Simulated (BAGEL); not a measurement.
# ZnHSBr (SMILES [SH][Zn][Br]) at HF/3-21G (density fitting with qzvpp-jkfit)

Aim: the vertical singlet–triplet gap of ZnHSBr at HF/3-21G (density fitting with qzvpp-jkfit), from 2 runs. 

The calculation is run with BAGEL 1.2.2.

3 further runs of the same task are left out: 1 that didn't finish, 2 set aside as unsound or not needed. Runs told in other sessions of the task aren't counted.

### 1 Starting point

The species is ZnHSBr (4 atoms), meant as a singlet with charge 0. As SMILES, `[SH][Zn][Br]`. Geometry: relaxed at PBE0-D4/def2-TZVP.

Bond lengths: S1–Zn2 2.156 Å, Zn2–Br3 2.233 Å, S1–H4 1.345 Å. Angles: S1–Zn2–Br3 179.1°, Zn2–S1–H4 92.6°.

### 2 The energy at HF/3-21G (density fitting with qzvpp-jkfit)

File calc.json:

```json
{ "bagel" : [

{
  "title" : "molecule",
  "basis" : "3-21g",
  "df_basis" : "qzvpp-jkfit",
  "angstrom" : true,
  "geometry" : [
    { "atom" : "S", "xyz" : [      -0.787100,       1.127200,      -0.893500 ] },
    { "atom" : "Zn", "xyz" : [       0.018900,      -0.640200,       0.042700 ] },
    { "atom" : "Br", "xyz" : [       0.831800,      -2.490800,       0.991900 ] },
    { "atom" : "H", "xyz" : [      -0.008000,       1.943500,      -0.161400 ] }
  ]
},

{ "title" : "hf" },

{ "title" : "print", "file" : "orbitals.molden", "orbitals" : true }

]}
```

The run is started by

```console
BAGEL_NUM_THREADS=1 BAGEL calc.json > calc.out
```

Output:

```text
* using 1 threads per process

  ===============================================================
  ===============================================================

  *** Geometry ***

  { "atom" : "S", "xyz" : [     -1.487403,      2.130099,     -1.688470 ] },
  { "atom" : "Zn", "xyz" : [      0.035716,     -1.209803,      0.080691 ] },
  { "atom" : "Br", "xyz" : [      1.571874,     -4.706930,      1.874419 ] },
  { "atom" : "H", "xyz" : [     -0.015118,      3.672683,     -0.305002 ] },

  Number of auxiliary basis functions:      676

  Since a DF basis is specified, we compute 2- and 3-index integrals:
    o Being stored without compression. Storage requirement is 0.022 GB

  Number of basis functions:       64
  Number of electrons      :       82

    * METHOD: MOLECULE                             0.45

  *** RHF ***

  === Nuclear Repulsion ===
   450.5288453305

      * DIIS with orbital gradients will be used.

  === RHF iteration (3-21g) ===
      0      -4725.21080769          0.00778871           0.18
      1      -4725.25919033          0.00284930           0.17
      2      -4725.26359680          0.00085160           0.17
      3      -4725.26399227          0.00021329           0.17
      4      -4725.26406343          0.00007316           0.16
      5      -4725.26407016          0.00001348           0.16
      6      -4725.26407044          0.00000416           0.16
      7      -4725.26407046          0.00000132           0.16
      8      -4725.26407046          0.00000040           0.16
      9      -4725.26407046          0.00000019           0.16
     10      -4725.26407046          0.00000004           0.16
     11      -4725.26407046          0.00000001           0.16
     12      -4725.26407046          0.00000000           0.16
    * SCF iteration converged.

    * Permanent dipole moment:
           (   -0.266450,    -0.323274,    -0.247095) a.u.

    * METHOD: HF                                   2.47

    * METHOD: PRINT                                0.01

  ===============================================================
```

Wall time 3.3 s (1 thread of Arm Neoverse V1, shared host); peak memory 0.14 GiB.

### 3 The triplet, same level

File hf.json:

```json
{ "bagel" : [

{
  "title" : "molecule",
  "basis" : "3-21g",
  "df_basis" : "qzvpp-jkfit",
  "angstrom" : true,
  "geometry" : [
    { "atom" : "S", "xyz" : [      -0.787100,       1.127200,      -0.893500 ] },
    { "atom" : "Zn", "xyz" : [       0.018900,      -0.640200,       0.042700 ] },
    { "atom" : "Br", "xyz" : [       0.831800,      -2.490800,       0.991900 ] },
    { "atom" : "H", "xyz" : [      -0.008000,       1.943500,      -0.161400 ] }
  ]
},

{ "title" : "uhf", "nopen" : 2 },

{ "title" : "print", "file" : "orbitals.molden", "orbitals" : true }

]}
```

The run is started by

```console
BAGEL_NUM_THREADS=1 BAGEL hf.json > hf.out
```

Output:

```text
* using 1 threads per process

  ===============================================================
  ===============================================================

  *** Geometry ***

  { "atom" : "S", "xyz" : [     -1.487403,      2.130099,     -1.688470 ] },
  { "atom" : "Zn", "xyz" : [      0.035716,     -1.209803,      0.080691 ] },
  { "atom" : "Br", "xyz" : [      1.571874,     -4.706930,      1.874419 ] },
  { "atom" : "H", "xyz" : [     -0.015118,      3.672683,     -0.305002 ] },

  Number of auxiliary basis functions:      676

  Since a DF basis is specified, we compute 2- and 3-index integrals:
    o Being stored without compression. Storage requirement is 0.022 GB

  Number of basis functions:       64
  Number of electrons      :       82

    * METHOD: MOLECULE                             0.44

  *** Open-shell HF ***

  === Nuclear Repulsion ===
   450.5288453305

      * DIIS with orbital gradients will be used.

  === UHF iteration (3-21g) ===
      0      -4725.02165616          0.01460631           0.33
      1      -4725.08108037          0.00515775           0.31
      2      -4725.08729387          0.00247212           0.31
      3      -4725.08839353          0.00053848           0.31
      4      -4725.08879712          0.00030954           0.31
      5      -4725.08900421          0.00017670           0.32
      6      -4725.08915876          0.00010294           0.33
      7      -4725.08921631          0.00006006           0.32
      8      -4725.08924122          0.00002415           0.31
      9      -4725.08924468          0.00001679           0.32
     10      -4725.08924722          0.00000893           0.33
     11      -4725.08924808          0.00000314           0.31
     12      -4725.08924819          0.00000142           0.32
     13      -4725.08924821          0.00000081           0.32
     14      -4725.08924822          0.00000038           0.32
     15      -4725.08924822          0.00000019           0.33
     16      -4725.08924822          0.00000011           0.32
     17      -4725.08924822          0.00000006           0.32
     18      -4725.08924822          0.00000003           0.31
     19      -4725.08924822          0.00000001           0.32
     20      -4725.08924822          0.00000001           0.32
    * SCF iteration converged.

    * S^2 (UHF) is 2.0074

    * Permanent dipole moment:
           (    0.866359,    -1.711893,     0.992849) a.u.

    * METHOD: UHF                                  7.04

    * METHOD: PRINT                                0.01

  ===============================================================
```

Wall time 7.8 s (1 thread of Arm Neoverse V1, shared host); peak memory 0.14 GiB.

### 4 Outcome

Level: HF/3-21G (density fitting with qzvpp-jkfit).

```
                                        quantity           value
                           singlet: total energy  -4725.26407 Eh
                          singlet: dipole moment          1.24 D
                            singlet: HOMO energy       -10.50 eV
                            singlet: LUMO energy         1.14 eV
                          singlet: HOMO–LUMO gap        11.64 eV
                           triplet: total energy  -4725.08925 Eh
                          triplet: dipole moment          5.49 D
                                   triplet: ⟨S²⟩           2.007
vertical energy of the triplet above the singlet        4.757 eV
```

**Reading.** At this shape the triplet lies 4.76 eV (110 kcal/mol) above the singlet.
